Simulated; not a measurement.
A first try at an atomisation energy of C2H4ClSi, SMILES C=C[SiH]Cl, using the program, Python API.

`c2h4clsi_tae.py`
```python
# -*- coding: utf-8 -*-
"""Atomisation energy of C2H4ClSi at the given geometry."""

from collections import Counter

import dft


def total_energy(molecule, charge=0, unpaired=0):
    calc = molecule.calculation().basis("cc-pVDZ").functional("CAM-B3LYP")
    if charge:
        calc = calc.charge(charge)
    if unpaired:
        calc = calc.spin("collinear", total=unpaired)
    return calc.run().report["free_energy_ev"]

GEOMETRY = """
C     0.87620    1.11460   -0.30520
C     0.24780   -0.05240   -0.33820
Si   -1.34870   -0.52650    0.47020
Cl   -0.57160   -1.65610    2.04830
H     0.40540    2.00010    0.19610
H     1.76660    1.34420   -0.83960
H     0.75450   -0.85880   -0.87490
H    -2.03800   -1.42230   -0.41250
"""

system = dft.Crystal.molecule()
for line in GEOMETRY.strip().splitlines():
    symbol, *xyz = line.split()
    system = system.atom(symbol, [float(v) for v in xyz])

# Hund ground states
unpaired = {"C": 2, "Si": 2, "Cl": 1, "H": 1}
counts = Counter(site.symbol for site in system.cartesian_sites)
atom_energy = {s: total_energy(dft.Crystal.molecule().atom(s, (0, 0, 0)), 0, unpaired[s]) for s in counts}
whole = total_energy(system, 0, 1)
for s, e in atom_energy.items():
    print(f"{s:2s} x{counts[s]}  {e:14.5f} eV")
print(f"C2H4ClSi: {whole:.5f} eV")
split = sum(counts[s] * e for s, e in atom_energy.items()) - whole
print(f"atomisation energy (no zero-point term): {split:.3f} eV, {split / sum(counts.values()):.3f} eV an atom")
```

Output of `python c2h4clsi_tae.py`:
```text
Traceback (most recent call last):
  File "c2h4clsi_tae.py", line 36, in <module>
    atom_energy = {s: total_energy(dft.Crystal.molecule().atom(s, (0, 0, 0)), 0, unpaired[s]) for s in counts}
                      ~~~~~~~~~~~~^^^^^^^^^^^^^^^^^^^^^^^^^^^^^^^^^^^^^^^^^^^^^^^^^^^^^^^^^^^^^^
  File "c2h4clsi_tae.py", line 10, in total_energy
    calc = molecule.calculation().basis("cc-pVDZ").functional("CAM-B3LYP")
           ~~~~~~~~~~~~~~~~~~~~~~~~~~~~^^^^^^^^^^^
  ...
dft.errors.InputError: .basis: cutoff (an energy: a number in eV, or e.g. 30 * az.Ry) is a number, got 'cc-pVDZ'
```
(Library frames cut from the traceback.)

Find the fault and give the corrected script.

The fault: the basis name must go under gaussian=. The change:

```diff
--- before
+++ after
@@ -9,3 +9,3 @@
 def total_energy(molecule, charge=0, unpaired=0):
-    calc = molecule.calculation().basis("cc-pVDZ").functional("CAM-B3LYP")
+    calc = molecule.calculation().basis(gaussian="cc-pVDZ").functional("CAM-B3LYP")
     if charge:
```

The mended script runs so:

```console
$ python c2h4clsi_tae.py
C  x2     -1029.38945 eV
Si x1     -7874.24907 eV
Cl x1    -12521.51903 eV
H  x4       -13.54839 eV
C2H4ClSi: -22537.71083 eV
atomisation energy (no zero-point term): 28.970 eV, 3.621 eV an atom
```

Notes:
- Total energies depend on the basis set; only differences at equal settings carry meaning.
- The geometry is a force-field or estimated start, not a minimum of this method, and the basis set is short of its limit. All parts are taken at fixed geometry, without zero-point energy.
- The species is open-shell (spin multiplicity 2).
- For Al to Cl the sets with a tight d function, cc-pV(X+d)Z, are usual.
